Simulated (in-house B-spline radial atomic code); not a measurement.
# Fe¹⁶⁺: excited configurations

Wanted: excitation energies of Fe¹⁶⁺ as differences of total energies (ΔSCF).

Program: in-house B-spline radial atomic code version 1. Level of theory: Dirac-Hartree-Fock, average of configuration, Fermi nucleus, basis-set limit. These are calculated values, not measurements, unless marked.

## Step 1: The atom as given

* element: iron (Z = 26)
* charge: +16
* electrons: 10
* configuration: [He] 2s2 2p6
* Hamiltonian: Dirac-Coulomb
* nucleus: Fermi, rms radius 3.738 fm

The outer shells:

[He] 2s2 2p6
```
[He] core
2s [↑↓]
2p [↑↓][↑↓][↑↓]
```

Settings, as recorded:

```ini
Z = 26
electrons = 10.0
configuration = [He] 2s2 2p6
hamiltonian = dirac
method = hf
spin_polarised = False
nucleus = fermi
rms_radius = 3.7377
mass_number = 56
atomic_mass = 55.934935537
speed_of_light = 137.035999084
```

This reference run was done before. Its total energy is -1148.426771 hartree, and its levels are (the highest eight at most):

| orbital | occupation | energy (eV) | <r> (bohr) |
| --- | --- | --- | --- |
| 1s1/2 | 2 | -7727.26 | 0.05837 |
| 2s1/2 | 2 | -1397.76 | 0.2612 |
| 2p1/2 | 2 | -1277.15 | 0.2286 |
| 2p3/2 | 4 | -1264.03 | 0.2314 |

## Step 2: [He] 2s2 2p5 3s1

Changes to the settings of step 1:

```diff
@@ -2,3 +2,3 @@
 electrons = 10.0
-configuration = [He] 2s2 2p6
+configuration = [He] 2s2 2p5 3s1
 hamiltonian = dirac
```

Main fields of the result record, rounded:

```text
{
  "status": "converged",
  "iterations": 8,
  "energy [hartree]": {"total": -1121.59989361, "kinetic": 1139.43210477, "nuclear": -2441.11325002, "coulomb": 215.700675884, "exact_exchange": -35.6194242436},
  "breit [hartree]": {"gaunt": 0.448501, "retardation": -0.03510305, "frequency_dependence": -0.0009662432},
  "qed [hartree]": {"self_energy": 0.341413, "uehling": -0.02891886, "wichmann_kroll": 0.0001765175},
  "recoil [hartree]": 0.009086631,
  "total_with_corrections [hartree]": -1120.86570462,
  "orbitals [hartree, bohr; first row names the columns]": [
    ["name", "occ", "eps", "<r>"],
    ["1s1/2", 2.0, -286.80424, 0.058312],
    ["2s1/2", 2.0, -52.849717, 0.25821],
    ["2p1/2", 1.6667, -48.837355, 0.2248],
    ["2p3/2", 3.3333, -48.342037, 0.22751],
    ["3s1/2", 1.0, -19.675019, 0.65416]
  ],
  "sum_r [bohr^k]": {"-1": 93.88913, "1": 2.420232, "2": 0.9635805},
  "energy_minus_base [hartree]": 26.8268774,
  "energy_minus_base_with_corrections [hartree]": 26.8076091
}
```

It took 0.41 s on 1 thread, shared host.

energy_minus_base is the energy less that of the reference run.

## Step 3: Run with [He] 2s2 2p5 5f1

Changes to the settings of step 2:

```diff
@@ -2,3 +2,3 @@
 electrons = 10.0
-configuration = [He] 2s2 2p5 3s1
+configuration = [He] 2s2 2p5 5f1
 hamiltonian = dirac
```

Results of the run:

```text
{
  "status": "converged",
  "iterations": 7,
  "energy [hartree]": {"total": -1107.72273144, "kinetic": 1125.24321623, "nuclear": -2403.30496884, "coulomb": 205.623573066, "exact_exchange": -35.2845518964},
  "breit [hartree]": {"gaunt": 0.4431124, "retardation": -0.03449962, "frequency_dependence": -0.0009801112},
  "qed [hartree]": {"self_energy": 0.3379187, "uehling": -0.02864637, "wichmann_kroll": 0.0001748596},
  "recoil [hartree]": 0.008963693,
  "total_with_corrections [hartree]": -1106.99668787,
  "orbitals [hartree, bohr; first row names the columns]": [
    ["name", "occ", "eps", "<r>"],
    ["1s1/2", 2.0, -288.04414, 0.058307],
    ["2s1/2", 2.0, -53.835153, 0.25788],
    ["2p1/2", 1.6667, -49.897759, 0.22425],
    ["2p3/2", 3.3333, -49.399879, 0.22694],
    ["5f5/2", 0.42857, -5.7967821, 1.8445],
    ["5f7/2", 0.57143, -5.79528, 1.8451]
  ],
  "sum_r [bohr^k]": {"-1": 92.43496, "1": 3.607414, "2": 4.3386},
  "energy_minus_base [hartree]": 40.7040396,
  "energy_minus_base_with_corrections [hartree]": 40.6766258
}
```

It took 0.91 s on 1 thread, shared host.

## Step 4: Run with [He] 2s1 2p6 4p1

Changes to the settings of step 3:

```diff
@@ -2,3 +2,3 @@
 electrons = 10.0
-configuration = [He] 2s2 2p5 5f1
+configuration = [He] 2s1 2p6 4p1
 hamiltonian = dirac
```

Results of the run:

```text
{
  "status": "converged",
  "iterations": 7,
  "energy [hartree]": {"total": -1107.06734288, "kinetic": 1123.77241431, "nuclear": -2407.72791261, "coulomb": 211.903334207, "exact_exchange": -35.0151787842},
  "breit [hartree]": {"gaunt": 0.4559292, "retardation": -0.03859391, "frequency_dependence": -0.001231915},
  "qed [hartree]": {"self_energy": 0.3218617, "uehling": -0.02733041, "wichmann_kroll": 0.0001668584},
  "recoil [hartree]": 0.008569591,
  "total_with_corrections [hartree]": -1106.34797177,
  "orbitals [hartree, bohr; first row names the columns]": [
    ["name", "occ", "eps", "<r>"],
    ["1s1/2", 2.0, -287.06253, 0.058383],
    ["2s1/2", 1.0, -53.686444, 0.25814],
    ["2p1/2", 2.0, -49.071388, 0.22529],
    ["2p3/2", 4.0, -48.574303, 0.22802],
    ["4p1/2", 0.33333, -9.9557794, 1.2269],
    ["4p3/2", 0.66667, -9.9136677, 1.2324]
  ],
  "sum_r [bohr^k]": {"-1": 92.60507, "1": 2.968107, "2": 2.179346},
  "energy_minus_base [hartree]": 41.3594281,
  "energy_minus_base_with_corrections [hartree]": 41.3253419
}
```

Run time: 0.39 s. Hardware: 1 thread, shared host.

## Step 5: [He] 2s2 2p5 6s1

Changes to the settings of step 4:

```diff
@@ -2,3 +2,3 @@
 electrons = 10.0
-configuration = [He] 2s1 2p6 4p1
+configuration = [He] 2s2 2p5 6s1
 hamiltonian = dirac
```

Results of the run:

```text
{
  "status": "converged",
  "iterations": 7,
  "energy [hartree]": {"total": -1106.34140049, "kinetic": 1123.89499193, "nuclear": -2398.60666352, "coulomb": 203.678210994, "exact_exchange": -35.3079398914},
  "breit [hartree]": {"gaunt": 0.4436526, "retardation": -0.03456063, "frequency_dependence": -0.0009788298},
  "qed [hartree]": {"self_energy": 0.3382946, "uehling": -0.02867571, "wichmann_kroll": 0.000175038},
  "recoil [hartree]": 0.008949329,
  "total_with_corrections [hartree]": -1105.61454406,
  "orbitals [hartree, bohr; first row names the columns]": [
    ["name", "occ", "eps", "<r>"],
    ["1s1/2", 2.0, -288.24783, 0.058308],
    ["2s1/2", 2.0, -54.062289, 0.25788],
    ["2p1/2", 1.6667, -50.119042, 0.22428],
    ["2p3/2", 3.3333, -49.621367, 0.22697],
    ["6s1/2", 1.0, -4.4146026, 2.8906]
  ],
  "sum_r [bohr^k]": {"-1": 92.25426, "1": 4.65337, "2": 9.809611},
  "energy_minus_base [hartree]": 42.0853705,
  "energy_minus_base_with_corrections [hartree]": 42.0587696
}
```

Run time: 0.56 s. Hardware: 1 thread, shared host.

## Step 6: [He] 2s1 2p6 3d1

Changes to the settings of step 5:

```diff
@@ -2,3 +2,3 @@
 electrons = 10.0
-configuration = [He] 2s2 2p5 6s1
+configuration = [He] 2s1 2p6 3d1
 hamiltonian = dirac
```

Results of the run:

```text
{
  "status": "converged",
  "iterations": 8,
  "energy [hartree]": {"total": -1113.84567128, "kinetic": 1130.50885699, "nuclear": -2429.05789292, "coulomb": 219.892488126, "exact_exchange": -35.189123481},
  "breit [hartree]": {"gaunt": 0.4555375, "retardation": -0.03869161, "frequency_dependence": -0.00121527},
  "qed [hartree]": {"self_energy": 0.3218188, "uehling": -0.02733027, "wichmann_kroll": 0.0001668564},
  "recoil [hartree]": 0.008540161,
  "total_with_corrections [hartree]": -1113.12684511,
  "orbitals [hartree, bohr; first row names the columns]": [
    ["name", "occ", "eps", "<r>"],
    ["1s1/2", 2.0, -286.21443, 0.058377],
    ["2s1/2", 1.0, -52.815874, 0.25855],
    ["2p1/2", 2.0, -48.195605, 0.22576],
    ["2p3/2", 4.0, -47.699332, 0.22851],
    ["3d3/2", 0.4, -16.719524, 0.57997],
    ["3d5/2", 0.6, -16.702053, 0.58098]
  ],
  "sum_r [bohr^k]": {"-1": 93.42545, "1": 2.321443, "2": 0.8552717},
  "energy_minus_base [hartree]": 34.5810997,
  "energy_minus_base_with_corrections [hartree]": 34.5464686
}
```

Run time: 0.61 s. Hardware: 1 thread, shared host.

## Step 7: The excitation energies

| net move | configuration | energy above the reference (eV) | with Breit, QED, recoil (eV) | largest <r> (bohr) |
| --- | --- | --- | --- | --- |
| 2p → 3s | [He] 2s2 2p5 3s1 | 730.00 | 729.47 | 0.654 |
| 2s → 3d | [He] 2s1 2p6 3d1 | 941.00 | 940.06 | 0.581 |
| 2p → 5f | [He] 2s2 2p5 5f1 | 1107.61 | 1106.87 | 1.85 |
| 2s → 4p | [He] 2s1 2p6 4p1 | 1125.45 | 1124.52 | 1.23 |
| 2p → 6s | [He] 2s2 2p5 6s1 | 1145.20 | 1144.48 | 2.89 |

Quantum defects of the promoted electron, δ = n − ζ/√(−2ε) with ζ = 17 and ε its orbital energy in hartree:

| promotion | δ |
| --- | --- |
| 2p → 3s | 0.290 |
| 2s → 3d | 0.059 |
| 2p → 5f | 0.007 |
| 2s → 4p | 0.185 |
| 2p → 6s | 0.279 |

**Reading.** The lowest of them is 2p → 3s at 730.00 eV and the highest 2p → 6s at 1145.20 eV. These are averages over configurations, without correlation, not spectroscopic levels.
